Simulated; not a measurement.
# Ta2Co: one candidate structure, part 2 of 3

Aim: relax Ta2Co from this start, fluorite type (Fm-3m, No. 225), and see where it ends.

DFT r2SCAN, scalar-relativistic, plane waves, PAW. The steps go on from the part before.

## Step 3: Coarse relaxation

The input, input.yaml:

```yaml
crystal:
  lattice:
    - [0.0, 2.833798155, 2.833798155]
    - [2.833798155, 0.0, 2.833798155]
    - [2.833798155, 2.833798155, 0.0]
  atoms:
    - { symbol: Ta, position: [0.25, 0.25, 0.25], spin: 0.12 }
    - { symbol: Ta, position: [0.75, 0.75, 0.75], spin: 0.12 }
    - { symbol: Co, position: [0.0, 0.0, 0.0], spin: 0.86 }
basis:
  ecutwfc: 500
kpoints:
  mp_grid: { grid: [6, 6, 6] }
hamiltonian:
  xc: r2scan
scf:
  occupations: { method: gaussian, width: 0.1 }
  lower_state_search: "off"
output:
  forces: true
  stress: true
  eigenvalues: true
  populations: true
magnetization:
  spin_polarized: true
relax:
  adjacent_minimum: "off"
  f_tol: 0.04
  max_steps: 70
  cell: { stress_tol: 0.4 }
```

The run is started by

```console
$ dft run input.yaml --threads 1 --pin off --max-ram 2560MiB --backend cpu --events-out ev --progress --plain --runs-dir out
```

The log of the run:

```text
Warning: RAYON_NUM_THREADS=1 ignored (pool sized by the plan → 1); use --threads N
Engine: dft, x86_64-unknown-linux-gnu
Pseudopotentials: kind: paw
Pseudopotential: Ta, paw, valence charge 13, recommended cutoff 500 eV (meta_gga), Ta.paw
Pseudopotential: Co, paw, valence charge 17, recommended cutoff 500 eV (meta_gga), Co.paw
Functional definition: r2SCAN
  parameter k0 = 0.174
  parameter k1 = 0.065
  parameter a1 = 4.9479
  exchange = r2scan_x(k0 = k0, k1 = k1, a1 = a1)
  correlation = r2scan_c
Crystal: 3 atoms, lattice volume = 45.513 Å³
Basis set: ecut = 500 eV, 1139 PW (Γ), exchange–correlation on 120×120×120 points (64 copies of the dense FFT grid, shifted against one another)
Bands: 27, of which v1, the nominal top of the filled ones, is band 22 counted from 1 (21 counted from 0)
Symmetry: 48 space group operations
Space group: Fm-3m (ITA 225), of the structure as read, at distance tolerance 3.6e-5 Å
Magnetic group: BNS 225.116 (UNI 1618), of the structure as read, at distance tolerance 3.6e-5 Å
k-points: 16 of 216
Non-local potential: Ta, projectors of the file, l = 0: 3, l = 1: 2, l = 2: 2, l = 3: 1
Non-local potential: Co, projectors of the file, l = 0: 3, l = 1: 2, l = 2: 3, l = 3: 1
PAW form: soft (Blöchl's): semilocal exchange-correlation on the pseudo side does not see the compensation charge
PAW frozen core: Ta, regenerated for the run's functional (the file was generated under x = pbe(κ = 0.804, μ = 0.2195149727645171), c = pbe(β = 0.06672455060314922))
PAW frozen core: Co, regenerated for the run's functional (the file was generated under x = pbe(κ = 0.804, μ = 0.2195149727645171), c = pbe(β = 0.06672455060314922))
PAW one-centre angular grid: Ta, 590 points (default); XC on 160 Gauss nodes
PAW one-centre angular grid: Co, 590 points (default); XC on 160 Gauss nodes
Initial density: superposition of atomic densities (chi_scale 0.1, normalization cell)
Starting moments: Σ|m| = 1.1 μB on 3 of 3 sites
Initial wavefunctions: pseudopotential atomic-orbital guess
Functional: x = r2scan, c = r2scan; τ floored in thin density (d = 2e-4 eV/Å³)
SCF iter   1: F=-25007.416577 eV  HF=-25019.847340 eV  |F-HF|=1.24e1  |Δ(HF+E_count)|=         —  Δρ=1.12e-1 (↑5.89e-2 ↓1.12e-1)  dr2=1.49e1  dr2_τ=1.07e-1  dr2_m=3.71e-1  M=0.521 μB ∫|m|=0.522 μB  β_m=0.30  ethr=3.10e-3  ⟨swp⟩=5.9  Hψ=3469  notcnv=0
preconditioner: auto → Kerker (q_TF=auto, 2.703 Å⁻¹)  [metal: Δε(μ)=0.075 eV  Ē_g=6.121 eV  σ=0.100 eV  W_gap=0.40  n_scr=14 (ndim 8)  ℏωp=24.0 eV  f_vac=0.000  D(μ)=2.56/eV (n_scr^D=26)]
spin=Collinear: Kerker preconditioning applied to the charge; magnetization (m = ρ↑ − ρ↓) channel mixes plain (no charge-response kernel on spin).
SCF iter   2: F=-25015.956774 eV  HF=-25018.958636 eV  |F-HF|=3.00e0  |Δ(HF+E_count)|=   8.89e-1  Δρ=7.38e-2 (↑7.38e-2 ↓6.24e-2)  dr2=4.06e0  dr2_τ=4.68e-2  dr2_m=3.49e-2  M=0.696 μB ∫|m|=0.702 μB  β_m=0.30  ethr=3.10e-3  ⟨swp⟩=3.0  Hψ=2185  notcnv=0  defer=18  κ⁻¹=1.0e0(r=1)
SCF iter   3: F=-25017.494995 eV  HF=-25018.765137 eV  |F-HF|=1.27e0  |Δ(HF+E_count)|=   1.93e-1  Δρ=3.07e-2 (↑2.16e-2 ↓3.07e-2)  dr2=2.04e0  dr2_τ=3.74e-2  dr2_m=2.89e-2  M=0.649 μB ∫|m|=0.677 μB  β_m=0.30  ethr=3.10e-3  ⟨swp⟩=2.2  Hψ=1652  notcnv=0  defer=24  κ⁻¹=1.9e-3(r=2)
SCF iter   4: F=-25016.959800 eV  HF=-25018.747259 eV  |F-HF|=1.79e0  |Δ(HF+E_count)|=   1.79e-2  Δρ=3.92e-2 (↑3.72e-2 ↓3.92e-2)  dr2=2.35e0  dr2_τ=2.37e-2  dr2_m=5.29e-3  M=0.755 μB ∫|m|=0.765 μB  β_m=0.30  ethr=3.10e-3  ⟨swp⟩=3.3  Hψ=1835  notcnv=0  defer=24  κ⁻¹=2.2e-5(r=3)
SCF iter   5: F=-25018.385537 eV  HF=-25018.654748 eV  |F-HF|=2.69e-1  |Δ(HF+E_count)|=   9.25e-2  Δρ=1.40e-2 (↑1.40e-2 ↓1.25e-2)  dr2=3.13e-1  dr2_τ=1.14e-2  dr2_m=5.01e-3  M=0.771 μB ∫|m|=0.805 μB  β_m=0.30  ethr=3.10e-3  ⟨swp⟩=2.0  Hψ=1398  notcnv=0  defer=24  κ⁻¹=1.7e-5(r=4)
SCF iter   6: F=-25018.292353 eV  HF=-25018.668935 eV  |F-HF|=3.77e-1  |Δ(HF+E_count)|=   1.42e-2  Δρ=1.71e-2 (↑1.33e-2 ↓1.71e-2)  dr2=4.30e-1  dr2_τ=2.17e-3  dr2_m=4.38e-3  M=0.785 μB ∫|m|=0.813 μB  β_m=1.00  ethr=7.28e-4  ⟨swp⟩=2.0  Hψ=1419  notcnv=0  defer=24  κ⁻¹=2.6e-6(r=5)
SCF iter   7: F=-25018.579621 eV  HF=-25018.654250 eV  |F-HF|=7.46e-2  |Δ(HF+E_count)|=   1.47e-2  Δρ=1.08e-2 (↑1.08e-2 ↓6.65e-3)  dr2=1.17e-1  dr2_τ=2.45e-3  dr2_m=2.67e-3  M=0.831 μB ∫|m|=0.886 μB  β_m=1.00  ethr=7.28e-4  ⟨swp⟩=2.0  Hψ=1403  notcnv=0  defer=24  κ⁻¹=1.4e-6(r=6)
SCF iter   8: F=-25018.591616 eV  HF=-25018.662753 eV  |F-HF|=7.11e-2  |Δ(HF+E_count)|=   8.50e-3  Δρ=9.60e-3 (↑9.60e-3 ↓5.47e-3)  dr2=9.55e-2  dr2_τ=8.11e-4  dr2_m=2.36e-3  M=0.886 μB ∫|m|=0.949 μB  β_m=1.00  ethr=2.72e-4  ⟨swp⟩=2.0  Hψ=1098  notcnv=0  defer=24  κ⁻¹=1.1e-7(r=7)
SCF iter   9: F=-25018.664269 eV  HF=-25018.658854 eV  |F-HF|=5.41e-3  |Δ(HF+E_count)|=   3.90e-3  Δρ=3.40e-3 (↑1.77e-3 ↓3.40e-3)  dr2=1.64e-3  dr2_τ=4.22e-4  dr2_m=2.67e-3  M=0.938 μB ∫|m|=1.000 μB  β_m=1.00  ethr=2.22e-4  ⟨swp⟩=1.9  Hψ=1160  notcnv=0  defer=24  κ⁻¹=5.3e-8(r=8)
SCF iter  10: F=-25018.665380 eV  HF=-25018.661695 eV  |F-HF|=3.68e-3  |Δ(HF+E_count)|=   2.84e-3  Δρ=3.38e-3 (↑6.59e-4 ↓3.38e-3)  dr2=3.68e-3  dr2_τ=6.95e-5  dr2_m=1.23e-3  M=0.979 μB ∫|m|=1.039 μB  β_m=1.00  ethr=3.80e-6  ⟨swp⟩=2.1  Hψ=1492  notcnv=0  defer=24  κ⁻¹=1.1e-7(r=8)
SCF iter  11: F=-25018.668453 eV  HF=-25018.664122 eV  |F-HF|=4.33e-3  |Δ(HF+E_count)|=   2.43e-3  Δρ=2.10e-3 (↑8.70e-4 ↓2.10e-3)  dr2=7.69e-4  dr2_τ=3.47e-5  dr2_m=8.82e-4  M=1.013 μB ∫|m|=1.072 μB  β_m=1.00  ethr=3.80e-6  ⟨swp⟩=2.1  Hψ=1308  notcnv=0  defer=24  κ⁻¹=2.4e-8(r=8)
SCF iter  12: F=-25018.669200 eV  HF=-25018.666242 eV  |F-HF|=2.96e-3  |Δ(HF+E_count)|=   2.12e-3  Δρ=2.13e-3 (↑5.93e-4 ↓2.13e-3)  dr2=1.51e-3  dr2_τ=1.98e-5  dr2_m=6.85e-4  M=1.041 μB ∫|m|=1.099 μB  β_m=1.00  ethr=1.79e-6  ⟨swp⟩=2.0  Hψ=1138  notcnv=0  defer=24  κ⁻¹=1.2e-8(r=8)
SCF iter  13: F=-25018.670352 eV  HF=-25018.667813 eV  |F-HF|=2.54e-3  |Δ(HF+E_count)|=   1.57e-3  Δρ=1.52e-3 (↑5.93e-4 ↓1.52e-3)  dr2=8.07e-4  dr2_τ=1.02e-5  dr2_m=4.24e-4  M=1.061 μB ∫|m|=1.119 μB  β_m=1.20  ethr=1.79e-6  ⟨swp⟩=2.1  Hψ=1210  notcnv=0  defer=24
Mixer restart at iter 13: flushing history
spin-set hold released at iteration 13 (site moments contracting): the magnetisation degrees of freedom join the quasi-Newton model from the next iteration; the mixer history was flushed
SCF iter  14: F=-25018.671354 eV  HF=-25018.668969 eV  |F-HF|=2.38e-3  |Δ(HF+E_count)|=   1.16e-3  Δρ=8.65e-4 (↑8.65e-4 ↓5.38e-4)  dr2=1.82e-4  dr2_τ=2.59e-6  dr2_m=1.75e-4  M=1.077 μB ∫|m|=1.137 μB  β_m=1.20  ethr=1.79e-6  ⟨swp⟩=1.8  Hψ=1164  notcnv=0  defer=24  κ⁻¹=1.0e0(r=1)
SCF iter  15: F=-25018.671646 eV  HF=-25018.670133 eV  |F-HF|=1.51e-3  |Δ(HF+E_count)|=   1.16e-3  Δρ=9.54e-4 (↑4.08e-4 ↓9.54e-4)  dr2=4.34e-4  dr2_τ=1.51e-6  dr2_m=1.67e-4  M=1.091 μB ∫|m|=1.152 μB  β_m=1.20  ethr=4.24e-7  ⟨swp⟩=2.0  Hψ=1399  notcnv=0  defer=24  κ⁻¹=2.5e-2(r=2)
SCF iter  16: F=-25018.672778 eV  HF=-25018.672385 eV  |F-HF|=3.93e-4  |Δ(HF+E_count)|=   2.25e-3  Δρ=3.65e-4 (↑3.65e-4 ↓2.37e-4)  dr2=1.15e-4  dr2_τ=1.04e-6  dr2_m=2.22e-5  M=1.125 μB ∫|m|=1.192 μB  β_m=1.20  ethr=4.24e-7  ⟨swp⟩=2.5  Hψ=1713  notcnv=0  defer=24  κ⁻¹=3.6e-3(r=3)
SCF iter  17: F=-25018.672951 eV  HF=-25018.672892 eV  |F-HF|=5.86e-5  |Δ(HF+E_count)|=   5.08e-4  Δρ=3.47e-4 (↑3.47e-4 ↓3.11e-4)  dr2=1.36e-4  dr2_τ=9.58e-7  dr2_m=1.46e-6  M=1.150 μB ∫|m|=1.225 μB  β_m=1.20  ethr=2.67e-7  ⟨swp⟩=2.7  Hψ=1860  notcnv=0  defer=23  κ⁻¹=2.2e-3(r=4)
SCF iter  18: F=-25018.672619 eV  HF=-25018.672119 eV  |F-HF|=5.00e-4  |Δ(HF+E_count)|=   7.73e-4  Δρ=5.68e-4 (↑1.06e-4 ↓5.68e-4)  dr2=1.36e-4  dr2_τ=4.92e-7  dr2_m=3.48e-5  M=1.166 μB ∫|m|=1.248 μB  β_m=1.20  ethr=2.67e-7  ⟨swp⟩=2.3  Hψ=1671  notcnv=0  defer=22  κ⁻¹=1.8e-3(r=5)
SCF iter  19: F=-25018.672879 eV  HF=-25018.672650 eV  |F-HF|=2.29e-4  |Δ(HF+E_count)|=   5.30e-4  Δρ=3.28e-4 (↑1.21e-4 ↓3.28e-4)  dr2=3.23e-5  dr2_τ=2.31e-7  dr2_m=1.78e-5  M=1.156 μB ∫|m|=1.235 μB  β_m=1.20  ethr=2.67e-7  ⟨swp⟩=2.0  Hψ=1421  notcnv=0  defer=22  κ⁻¹=2.6e-4(r=6)
SCF iter  20: F=-25018.673036 eV  HF=-25018.673018 eV  |F-HF|=1.85e-5  |Δ(HF+E_count)|=   3.68e-4  Δρ=4.99e-5 (↑4.23e-5 ↓4.99e-5)  dr2=2.45e-6  dr2_τ=1.13e-7  dr2_m=3.92e-7  M=1.142 μB ∫|m|=1.219 μB  β_m=1.20  ethr=7.52e-8  ⟨swp⟩=2.6  Hψ=1636  notcnv=0  defer=22  κ⁻¹=1.0e-4(r=7)
SCF iter  21: F=-25018.673041 eV  HF=-25018.673042 eV  |F-HF|=5.03e-7  |Δ(HF+E_count)|=   2.38e-5  Δρ=1.11e-4 (↑1.11e-4 ↓6.94e-5)  dr2=8.88e-6  dr2_τ=5.58e-8  dr2_m=2.10e-7  M=1.141 μB ∫|m|=1.217 μB  β_m=1.20  ethr=5.69e-9  ⟨swp⟩=2.7  Hψ=1684  notcnv=0  defer=22  κ⁻¹=1.0e-4(r=8)
SCF iter  22: F=-25018.673043 eV  HF=-25018.673044 eV  |F-HF|=1.08e-6  |Δ(HF+E_count)|=   2.53e-6  Δρ=6.59e-5 (↑6.59e-5 ↓5.35e-5)  dr2=4.54e-6  dr2_τ=2.11e-8  dr2_m=2.11e-8  M=1.140 μB ∫|m|=1.216 μB  β_m=1.20  ethr=5.69e-9  ⟨swp⟩=2.0  Hψ=1479  notcnv=0  defer=22  κ⁻¹=3.8e-5(r=8)
SCF iter  23: F=-25018.673046 eV  HF=-25018.673046 eV  |F-HF|=2.46e-7  |Δ(HF+E_count)|=   1.49e-6  Δρ=3.55e-5 (↑9.88e-6 ↓3.55e-5)  dr2=3.96e-7  dr2_τ=4.97e-9  dr2_m=1.26e-7  M=1.141 μB ∫|m|=1.217 μB  β_m=1.20  ethr=5.69e-9  ⟨swp⟩=2.0  Hψ=1340  notcnv=0  defer=22  κ⁻¹=2.4e-5(r=8)
SCF iter  24: F=-25018.673046 eV  HF=-25018.673045 eV  |F-HF|=6.17e-7  |Δ(HF+E_count)|=   3.33e-7  Δρ=1.13e-5 (↑1.13e-5 ↓6.79e-6)  dr2=3.13e-8  dr2_τ=1.59e-9  dr2_m=8.70e-9  M=1.140 μB ∫|m|=1.215 μB  β_m=1.20  ethr=2.33e-10  ⟨swp⟩=6.7  Hψ=3924  notcnv=0  κ⁻¹=1.7e-5(r=8)
SCF iter  25: F=-25018.673046 eV  HF=-25018.673046 eV  |F-HF|=1.70e-7  |Δ(HF+E_count)|=   6.51e-7  Δρ=6.01e-6 (↑6.01e-6 ↓3.92e-6)  dr2=3.07e-8  dr2_τ=2.26e-10  dr2_m=1.32e-9  M=1.140 μB ∫|m|=1.215 μB  β_m=1.20  ethr=7.27e-11  ⟨swp⟩=5.2  Hψ=3288  notcnv=0  κ⁻¹=7.3e-6(r=8)
SCF iter  26: F=-25018.673046 eV  HF=-25018.673046 eV  |F-HF|=1.00e-7  |Δ(HF+E_count)|=   1.14e-7  Δρ=6.56e-6 (↑6.56e-6 ↓1.75e-6)  dr2=1.42e-8  dr2_τ=6.38e-11  dr2_m=5.75e-9  M=1.140 μB ∫|m|=1.215 μB  β_m=1.20  ethr=7.14e-11  ⟨swp⟩=4.0  Hψ=2616  notcnv=0  κ⁻¹=2.6e-6(r=8)
SCF iter  27: F=-25018.673046 eV  HF=-25018.673046 eV  |F-HF|=2.19e-8  |Δ(HF+E_count)|=   1.46e-7  Δρ=2.71e-6 (↑2.71e-6 ↓1.65e-6)  dr2=9.82e-10  dr2_τ=1.61e-11  dr2_m=1.72e-9  M=1.140 μB ∫|m|=1.216 μB  ethr=3.30e-11  ⟨swp⟩=4.4  Hψ=2830  notcnv=0
SCF 1 converged in 27 iterations: F = -25018.673046 eV  dr2 = 9.82e-10
relax step   1: F+E_penalty+E_count = -25018.67304628 eV  Δ(F+E_penalty+E_count) = +0.000e0 eV  max|allowed force component| = 5.782e-18 eV/Å  Δτ_max = 0.0000 Å  P = +31.697 GPa  Ω = 45.513 Å³  (27 SCF iters, dr2 threshold 1.00e-7 eV, accepted)
[... 25 lines left out ...]
relax step   2: F+E_penalty+E_count = -25019.22451316 eV  Δ(F+E_penalty+E_count) = -5.515e-1 eV  max|allowed force component| = 1.655e-17 eV/Å  Δτ_max = 0.0000 Å  P = -2.430 GPa  Ω = 52.499 Å³  energy of the carried Pulay correction = -2.771e-3 eV  (15 SCF iters, dr2 threshold 3.00e-7 eV, accepted)
[... 14 lines left out ...]
relax step   3: F+E_penalty+E_count = -25019.22981338 eV  Δ(F+E_penalty+E_count) = -5.300e-3 eV  max|allowed force component| = 1.043e-17 eV/Å  Δτ_max = 0.0000 Å  P = -0.427 GPa  Ω = 51.932 Å³  energy of the carried Pulay correction = -2.561e-3 eV  (9 SCF iters, dr2 threshold 3.00e-7 eV, accepted)
[... 14 lines left out ...]
relax step   4: F+E_penalty+E_count = -25019.23001414 eV  Δ(F+E_penalty+E_count) = -2.008e-4 eV  max|allowed force component| = 1.850e-17 eV/Å  Δτ_max = 0.0000 Å  P = -0.008 GPa  Ω = 51.817 Å³  energy of the carried Pulay correction = -2.518e-3 eV  (9 SCF iters, dr2 threshold 3.00e-7 eV, accepted)
[... 17 lines left out ...]
relax step   5: F+E_penalty+E_count = -25019.23336440 eV  Δ(F+E_penalty+E_count) = -3.350e-3 eV  max|allowed force component| = 1.619e-17 eV/Å  Δτ_max = 0.0000 Å  P = +0.030 GPa  Ω = 51.817 Å³  stress off target by 2.98e-2 GPa  SCF on the basis re-selected at this cell (its energy is not comparable with the rows above)  (11 SCF iters)
basis re-selected at this cell: Δ(F+E_penalty+E_count) = -3.350e-3 eV, ΔP = +0.038 GPa vs the last step (what re-selecting the basis moved, of the pressure what is left beyond the Pulay correction that the steps carried, after the strain that the cell walked since its last selection, with what the two solves' SCF thresholds leave and, on support functions, any second-order correction that the steps lacked; it is no measure of the basis error at this ecutwfc). The dense FFT grid was sized anew with the basis: this SCF ran on 32×32×32 points, the steps before it on 30×30×30, so part of this shift can come from that change (see relax.cell in the input reference). This SCF's stress stands 2.98e-2 GPa from its target on what of the cell is left free (relax.cell.stress_tol is 4.00e-1 GPa) and its largest allowed force component is 1.62e-17 eV/Å (relax.f_tol is 4.00e-2 eV/Å): within both
SCF converged after 11 iterations
Stability not checked: this state was not tested for a lower state beside it, because the mixer in use, unlike msr1, does not test its closes by its own steps (another_mixer; see scf.mixing.algorithm and scf.lower_state_search)
Magnetization: 1.1002 μB (22.0501 up, 20.9499 down)
Absolute magnetization: 1.3458 μB (∫|ρ↑−ρ↓|, with the PAW one-centre terms)
Spin contamination: 0.1140 ħ² per cell (⟨S²⟩ above its minimum at these occupations)
Per-site moments (μB) at R_I (Å): [(0.06561711927420434, 1.0570634437522102), (0.06561711927420433, 1.0570634437522102), (0.9633169082866418, 1.0570634437522102)]
Free energy (F): -25019.233364 eV
Harris-Foulkes:  -25019.233364 eV  (|F-HF|=5.42e-10)
Internal energy: -25019.217675 eV  (E = F + TS)
E sigma→0 (E₀):  -25019.225520 eV
Entropy (-TS):   -0.015690 eV (-5.230 meV/atom)
Fermi energy:    16.820944 eV
--- Per-component energies (eV) ---
  E_band       = -595.249973
  E_kinetic    = 1190.082812
  E_local      = -5008.932129  (includes V_loc(G=0)·N_el)
  E_nonlocal   = 480.935859
  E_hartree    = 2062.769849
  E_xc         = -566.704215
  E_vxc        = -674.693408  (∫ρ·V_xc dr)
  E_paw        = -18367.647739  (= ΣΔE_a)
  E_vpaw       = -745.619782  (= ΣTr[D̂ρ^β])
  E_aug_tail   = 0.000201  (compensation charges beyond the density's cutoff)
  E_vtau       = 37.438206  (kinetic-family band-sum trace: ∫τ·v_τ [+ j·A + Jᵃ·Aᵃ] dr)
  E_ewald      = -4807.914546
  E_core_change = -1.807767  (= ΣΔE_core)
  E_smearing   = -0.015690  (= −TS)
  E_closure    = 0.000000  (closes the sum)
  Σ components = -25019.233364   (vs F -25019.233364, Δ=0.00e0)
--- Forces (eV/Å), atoms counted from 1 ---
  atom   1  Ta    -0.00000000     0.00000000     0.00000000
  atom   2  Ta     0.00000000     0.00000000    -0.00000000
  atom   3  Co    -0.00000000     0.00000000    -0.00000000
  max |Σ_I F_I| component: 2.31e-18 eV/Å
--- Stress (GPa, compression-positive) ---
        0.029814      -0.000000      -0.000000
       -0.000000       0.029814       0.000000
       -0.000000      -0.000000       0.029814
  P = ⅓ Tr σ = 0.0298 GPa (0.298 kbar)
--- Band table (eV; the first three rows and the last of 32) ---
  k-point 0 ↑: bands = ["-82.7464", "-52.8810", "-52.7716", "-44.5566", "-44.5566", "-44.5566", "-18.9520", "-18.9520", "-18.9520", "-18.4573", "-18.4573", "-18.4573", "8.4372", "12.3249", "12.3249", "14.1106", "14.1106", "14.1106", "14.1247", "14.1247", "14.1247", "16.4034", "16.4034", "21.7182", "21.7182", "21.7182", "23.4145"]
[... 3 lines left out ...]
--- Relaxed structure (4 steps of the walk, 4 accepted, 1 SCFs on fresh bases) ---
  F+E_penalty+E_count = -25019.23336440 eV   max|allowed force component| = 1.619e-17 eV/Å   (the final SCF, on the basis selected at the relaxed cell)
  cell:  # Å, volume = 51.8167 Å³
    - [9.713053081251396e-35, 2.9590102487314005, 2.9590102487314005]
    - [2.9590102487314005, -9.155748057051072e-36, 2.9590102487314005]
    - [2.9590102487314005, 2.9590102487314005, -2.591474369855491e-34]
  atoms:
    - { symbol: Ta, position: [0.24999999999999997, 0.24999999999999997, 0.24999999999999997] }
    - { symbol: Ta, position: [0.7499999999999999, 0.7499999999999999, 0.7499999999999999] }
    - { symbol: Co, position: [-3.1546936865328437e-35, 3.799404192438542e-35, 2.8471794961265795e-35] }
--- Löwdin populations: 3 sites ---
  site symbol       q [e]    m [muB]
     0     Ta     12.9258     0.0979
     1     Ta     12.9258     0.0979
     2     Co     16.6983     0.9412
  spilling = 0.010467 (of n_electrons = 43.000000)
```

Run time: 26 s. Hardware: 1 thread of Intel Xeon 6975P-C (Granite Rapids), shared host; peak memory 0.55 GiB.

The steps of the relaxation:

| step | energy from step 1 (eV/cell) | largest force component (eV/Å) | pressure (GPa) | volume (Å³) |
| --- | --- | --- | --- | --- |
| 1 | 0.0000 | 0.0000 | 31.70 | 45.51 |
| 2 | -0.5515 | 0.0000 | -2.43 | 52.50 |
| 3 | -0.5568 | 0.0000 | -0.43 | 51.93 |
| 4 | -0.5570 | 0.0000 | -0.01 | 51.82 |
| 5 | -0.5603 | 0.0000 | 0.03 | 51.82 |

Step 1 is the start. Step 5 repeats the geometry before it on a plane-wave basis chosen anew for that cell, so its energy need not be comparable with the rows above.

Lengths and angles in the start's conventional setting:

|  | before | after | change |
| --- | --- | --- | --- |
| a (Å) | 5.668 | 5.918 | +4.4 % |
| b (Å) | 5.668 | 5.918 | +4.4 % |
| c (Å) | 5.668 | 5.918 | +4.4 % |
| volume (Å³/atom) | 15.17 | 17.27 | +13.8 % |
| shortest distance (Å) | 2.454 | 2.563 | +4.4 % |
| space group (0.01 Å) | Fm-3m | Fm-3m | same |

Forces and stress were held to the start's 48 operations: a distortion of lower symmetry was not tested.

By site:

```
atom  moment in the atom's sphere (μB)  Löwdin electrons
 Ta1                              0.07             12.93
 Ta2                              0.07             12.93
 Co3                              0.96             16.70
```

The Löwdin counts miss 0.45 of the 43 electrons, which the atomic orbitals do not span, so they are no charges.

(Part 2 of 3 ends here.)
